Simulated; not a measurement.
# Sc3B: the cost of one run

Program: an electronic-structure code. Level of theory: DFT PBE, scalar-relativistic, plane waves, PAW. These are calculated values, not measurements.

### 1 The starting structure

It takes space group Pm-3m (No. 221, cubic). The conventional cell has a = 4.432 Å, b = 4.432 Å, c = 4.432 Å, α = 90.00°, β = 90.00°, γ = 90.00°. Sc (site symmetry 4/mmm) is surrounded by 8 Sc at 3.13 Å and 4 Al at 3.13 Å. Al (site symmetry m-3m) is surrounded by 12 Sc at 3.13 Å.

Structure file:

```
Sc Al
1.0
     4.43199    0.00000    0.00000
     0.00000    4.43199    0.00000
     0.00000    0.00000    4.43199
Sc Al
3 1
Direct
  0.50000 0.00000 0.50000
  0.00000 0.50000 0.50000
  0.50000 0.50000 0.00000
  0.00000 0.00000 0.00000
```

The structure comes from the Materials Project (structure only).

### 2 Substitution of an element, cell strained: Al → B, first probe

What differs from the listed cell: B takes all sites of Al, and lengths are scaled by 0.965 as a first guess of the size; strain xx, yy, zz, yz, xz, xy = +4.1, +4.1, +4.1, +0.0, +0.0, +0.0 %.

File input.yaml:

```yaml
crystal:
  lattice:
    - [4.4515928022, 0.0, 0.0]
    - [0.0, 4.4515928022, 0.0]
    - [0.0, 0.0, 4.4515928022]
  atoms:
    - { symbol: Sc, position: [0.5, 0.0, 0.5] }
    - { symbol: Sc, position: [0.0, 0.5, 0.5] }
    - { symbol: Sc, position: [0.5, 0.5, 0.0] }
    - { symbol: B, position: [0.0, 0.0, 0.0] }
basis:
  ecutwfc: 420
kpoints:
  mp_grid: { grid: [4, 4, 4] }
hamiltonian:
  xc: pbe
scf:
  occupations: { method: gaussian, width: 0.1 }
output:
  forces: true
  stress: true
  eigenvalues: true
```

The run is started by

```sh
> dft run input.yaml --threads 1 --pin off --max-ram 1331MiB --backend cpu --events-out ev --progress --plain --runs-dir out
```

What time and memory should one allow on 1 thread of an x86-64 CPU, shared host?

About 3.2 s, with a peak of 0.34 GiB.
